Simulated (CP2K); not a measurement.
# C2H8O2Si (Si(OMe)2H2) at IPEA1-xTB

What is the energy change on altering one bond length of C2H8O2Si (Si(OMe)2H2) at IPEA1-xTB? 

Program for the calculation: CP2K 2026.2.

4 further runs of the same task are left out: 2 that didn't finish, 2 set aside as unsound or not needed.

### Step 1. Starting point

The species is C2H8O2Si (13 atoms), meant as a singlet with charge 0. SMILES: `[H][Si]([H])(OC)OC`. The shape is that of a GFN2-xTB optimisation. This is one conformer, not always the lowest.

Bond lengths: Si1–O2 1.611 Å, O2–C3 1.389 Å, Si1–O7 1.611 Å, O7–C8 1.389 Å, C3–H4 1.093 Å, C3–H5 1.090 Å, C3–H6 1.093 Å, C8–H9 1.093 Å, C8–H10 1.090 Å, C8–H11 1.093 Å, Si1–H12 1.468 Å, Si1–H13 1.469 Å. Some angles: Si1–O2–C3 126.1°, O2–Si1–O7 99.2°, Si1–O7–C8 126.1°, O2–Si1–H12 112.2°, O2–Si1–H13 112.3°, O7–Si1–H12 112.1°, O7–Si1–H13 112.2°, O2–C3–H4 111.1°, O2–C3–H5 108.2°, O2–C3–H6 110.9°.

### Step 2. Energy and forces at IPEA1-xTB

Contents of qs.inp:

```
&GLOBAL
  PROJECT_NAME qs
  RUN_TYPE ENERGY_FORCE
  PRINT_LEVEL MEDIUM
&END GLOBAL

&FORCE_EVAL
  METHOD QS
  &DFT
    CHARGE 0
    MULTIPLICITY 1
    ! Quickstep
    &QS
      METHOD XTB
      EPS_DEFAULT 1.0E-10
      &XTB
        GFN_TYPE TBLITE
        &TBLITE
          METHOD IPEA1
        &END TBLITE
        CHECK_ATOMIC_CHARGES F
      &END XTB
    &END QS
    ! isolated system
    &POISSON
      PERIODIC NONE
      POISSON_SOLVER ANALYTIC
    &END POISSON
    ! self-consistent field
    &SCF
      SCF_GUESS ATOMIC
      EPS_SCF 1.0E-06
      MAX_SCF 150
      ADDED_MOS 8
      &DIAGONALIZATION
        ALGORITHM STANDARD
      &END DIAGONALIZATION
      &MIXING
        METHOD DIRECT_P_MIXING
        ALPHA 0.4
      &END MIXING
      &SMEAR ON
        METHOD FERMI_DIRAC
        ELECTRONIC_TEMPERATURE [K] 300
      &END SMEAR
    &END SCF
    &PRINT
      &MOMENTS
        PERIODIC F
        REFERENCE COM
        MAX_MOMENT 1
      &END MOMENTS
      &MO ON
        ENERGIES T
        OCCUPATION_NUMBERS T
        NDIGITS 6
        &EACH
          QS_SCF 0
        &END EACH
        ADD_LAST NUMERIC
      &END MO
      &HIRSHFELD OFF
      &END HIRSHFELD
    &END PRINT
  &END DFT
  &SUBSYS
    ! vacuum box
    &CELL
      ABC [angstrom] 12.7 10.4 13.8
      PERIODIC NONE
    &END CELL
    &COORD
      SCALED T
      Si   0.43611299   0.49743750   0.45399203
      O    0.44714134   0.49549327   0.57029058
      C    0.36474528   0.49630385   0.63647464
      H    0.31443661   0.58043846   0.62614565
      H    0.39822323   0.49877500   0.70917536
      H    0.31614291   0.41016731   0.62874710
      O    0.55909646   0.49344038   0.42542464
      C    0.59988543   0.49155288   0.33203406
      H    0.57464134   0.40524712   0.29320942
      H    0.68556339   0.49217981   0.33715000
      H    0.57399882   0.57553942   0.29082464
      H    0.38411457   0.61466346   0.41897029
      H    0.37839409   0.38533654   0.41703913
    &END COORD
  &END SUBSYS
  &PRINT
    &FORCES ON
    &END FORCES
  &END PRINT
&END FORCE_EVAL
```

Started as:

```bash
$ OMP_NUM_THREADS=1 cp2k.psmp -i qs.inp -o qs.out
```

The log of the run:

```text
CP2K| version string:                                       CP2K version 2026.2
[...]
 GLOBAL| Method name                                                        CP2K
[...]
 GLOBAL| Run type                                                   ENERGY_FORCE
[...]
                             - Atoms:                                         13
[...]
                             - Spherical basis functions:                     45
[...]
 Number of electrons:                                                         32
[...]
  *** SCF run converged in    15 steps ***
[...]
  Fermi energy:                                                -0.27113656758688
[...]
 TB_DIPOLE| Moment [Debye]         -0.79199199      -0.00081037      -0.55974820
 TB_DIPOLE| Derivative [a.u.]       0.00000000       0.00000000       0.00000000
[...]
 ENERGY| Total FORCE_EVAL ( QS ) energy [hartree]            -20.898205470974837
 FORCES| Atomic forces [hartree/bohr]
 FORCES|   Atom     x               y               z               |f|
 FORCES|      1  1.14661836E-02 -1.86460271E-05  7.97083477E-03   1.39645237E-02
 FORCES|      2 -9.13923312E-03  4.14733669E-04 -3.26883101E-02   3.39444134E-02
 FORCES|      3 -6.58350915E-03 -3.67617521E-04  2.28406620E-02   2.37733795E-02
 FORCES|      4 -6.81112303E-04 -7.29344912E-04  2.51814639E-03   2.70867481E-03
 FORCES|      5 -2.90706597E-03  1.04890204E-04  4.80173880E-03   5.61415443E-03
 FORCES|      6 -5.77135380E-04  1.00394266E-03  2.46851254E-03   2.72663534E-03
 FORCES|      7 -3.38037567E-02  7.43989240E-04  1.96046280E-03   3.38687304E-02
 FORCES|      8  1.95858705E-02 -8.17118380E-04 -1.38191359E-02   2.39842140E-02
 FORCES|      9  2.23414139E-03  1.11594803E-03 -1.19964785E-03   2.77053835E-03
 FORCES|     10  3.15252365E-03 -4.01578005E-05 -4.28115429E-03   5.31679415E-03
 FORCES|     11  2.17555725E-03 -8.48476380E-04 -1.38557194E-03   2.71528472E-03
 FORCES|     12  7.15350499E-03 -1.18788431E-02  5.25826330E-03   1.48299993E-02
 FORCES|     13  7.92403120E-03  1.13167003E-02  5.55519947E-03   1.48902054E-02
[...]
```

It took 0.42 s on 1 thread of Arm Neoverse N1, shared host; peak memory 0.14 GiB.

### Step 3. The distorted shape

Contents of run.inp:

```
&GLOBAL
    PROJECT_NAME run
    RUN_TYPE ENERGY_FORCE
    PRINT_LEVEL MEDIUM
&END GLOBAL
&FORCE_EVAL
    METHOD Quickstep
    &DFT
        CHARGE 0
        MULTIPLICITY 1
        ! Quickstep
        &QS
            METHOD XTB
            EPS_DEFAULT 1.0E-10
            &XTB
                GFN_TYPE TBLITE
                &TBLITE
                    METHOD IPEA1
                &END TBLITE
                CHECK_ATOMIC_CHARGES F
            &END XTB
        &END QS
        &POISSON
            PERIODIC NONE
            POISSON_SOLVER ANALYTIC
        &END POISSON
        ! self-consistent field
        &SCF
            SCF_GUESS ATOMIC
            EPS_SCF 1.0E-06
            MAX_SCF 150
            ADDED_MOS 8
            &DIAGONALIZATION
                ALGORITHM STANDARD
            &END DIAGONALIZATION
            &MIXING
                METHOD DIRECT_P_MIXING
                ALPHA 0.4
            &END MIXING
            &SMEAR ON
                METHOD FERMI_DIRAC
                ELECTRONIC_TEMPERATURE [K] 300
            &END SMEAR
        &END SCF
        ! extra output
        &PRINT
            &MOMENTS
                PERIODIC F
                REFERENCE COM
                MAX_MOMENT 1
            &END MOMENTS
            &MO ON
                ENERGIES T
                OCCUPATION_NUMBERS T
                NDIGITS 6
                &EACH
                    QS_SCF 0
                &END EACH
                ADD_LAST NUMERIC
            &END MO
            &HIRSHFELD OFF
            &END HIRSHFELD
        &END PRINT
    &END DFT
    &SUBSYS
        ! vacuum box
        &CELL
            ABC [angstrom] 13.8 10.4 13.8
            PERIODIC NONE
        &END CELL
        &COORD
            SCALED T
            Si   0.40178243   0.49743750   0.45399203
            O    0.41193170   0.49549327   0.57029058
            C    0.33610344   0.49630385   0.63647464
            H    0.28980489   0.58043846   0.62614565
            H    0.36691286   0.49877500   0.70917536
            H    0.29137518   0.41016731   0.62874710
            O    0.51496286   0.49344038   0.42542464
            C    0.55250054   0.49155288   0.33203406
            H    0.52926866   0.40524712   0.29320942
            H    0.71019511   0.49280673   0.34226580
            H    0.52867736   0.57553942   0.29082464
            H    0.35392880   0.61466346   0.41897029
            H    0.34866431   0.38533654   0.41703913
        &END COORD
    &END SUBSYS
    &PRINT
        &FORCES ON
        &END FORCES
    &END PRINT
&END FORCE_EVAL
```

Started as:

```bash
$ OMP_NUM_THREADS=1 cp2k.psmp -i run.inp > run.out 2>&1
```

The log of the run:

```text
CP2K| version string:                                       CP2K version 2026.2
[...]
 GLOBAL| Method name                                                        CP2K
[...]
 GLOBAL| Run type                                                   ENERGY_FORCE
[...]
                             - Atoms:                                         13
[...]
                             - Spherical basis functions:                     45
[...]
 Number of electrons:                                                         32
[...]
  *** SCF run converged in    19 steps ***
[...]
  Fermi energy:                                                -0.34980941541608
[...]
 TB_DIPOLE| Moment [Debye]         -1.92956246       0.00638964      -0.16469206
 TB_DIPOLE| Derivative [a.u.]       0.00000000       0.00000000       0.00000000
[...]
 ENERGY| Total FORCE_EVAL ( QS ) energy [hartree]            -20.700051165659811
 FORCES| Atomic forces [hartree/bohr]
 FORCES|   Atom     x               y               z               |f|
 FORCES|      1  1.04042216E-02  5.08878408E-05  8.56532394E-03   1.34764680E-02
 FORCES|      2 -8.93380830E-03  4.37281947E-04 -3.37852797E-02   3.49492385E-02
 FORCES|      3 -7.02324299E-03 -3.82981142E-04  2.33125294E-02   2.43504958E-02
 FORCES|      4 -6.23768878E-04 -7.47565540E-04  2.48079779E-03   2.66501398E-03
 FORCES|      5 -2.82485428E-03  1.03564484E-04  4.72535793E-03   5.50631773E-03
 FORCES|      6 -5.18868781E-04  1.02752170E-03  2.43541333E-03   2.69374530E-03
 FORCES|      7  5.11658903E-03 -2.46828077E-05 -4.76733612E-02   4.79471528E-02
 FORCES|      8  1.68135720E-02 -6.13940280E-05  2.75361030E-02   3.22635543E-02
 FORCES|      9  2.21250724E-02  1.59754242E-03  3.44084404E-03   2.24479482E-02
 FORCES|     10 -7.18800680E-02 -4.40807326E-04 -5.16336805E-03   7.20666279E-02
 FORCES|     11  2.20889935E-02 -9.89280892E-04  3.28110410E-03   2.23532537E-02
 FORCES|     12  7.21522146E-03 -1.20354646E-02  5.27311291E-03   1.49905820E-02
 FORCES|     13  8.04094132E-03  1.14653779E-02  5.57142251E-03   1.50715751E-02
[...]
```

Wall time 0.44 s (1 thread of Arm Neoverse N1, shared host); peak memory 0.14 GiB.

### Step 4. Results

At IPEA1-xTB:

```
                                                          quantity         value
                                         first shape: total energy  -20.89821 Eh
            first shape: dipole moment (from atomic charges alone)        0.97 D
                                          first shape: HOMO energy     -12.17 eV
                                          first shape: LUMO energy      -6.50 eV
                                        first shape: HOMO–LUMO gap       5.67 eV
                             first shape: largest force on an atom    1.745 eV/Å
                                     distorted shape: total energy  -20.70005 Eh
        distorted shape: dipole moment (from atomic charges alone)        1.94 D
                                      distorted shape: HOMO energy     -11.17 eV
                                      distorted shape: LUMO energy      -8.64 eV
                                    distorted shape: HOMO–LUMO gap       2.53 eV
                         distorted shape: largest force on an atom    3.706 eV/Å
energy change with the C8–H10 bond stretched from 1.090 to 2.181 Å      5.392 eV
```

In words: One bond (distorted shape) is far stretched, which a spin-restricted single reference describes badly. With the C8–H10 bond stretched from 1.090 to 2.181 Å the energy rises by 5.39 eV (124 kcal/mol). The first shape isn't relaxed at this level, so the change isn't measured from a minimum. A restricted reference can't describe the breaking bond well at this length. The largest force (first shape) is 1.75 eV/Å: the shape isn't a stationary point for this species at this level. The dipole (first shape) comes from point charges on the atoms alone, without atomic dipoles, so it is partial. The dipole (distorted shape) comes from point charges on the atoms alone, without atomic dipoles, so it is partial.
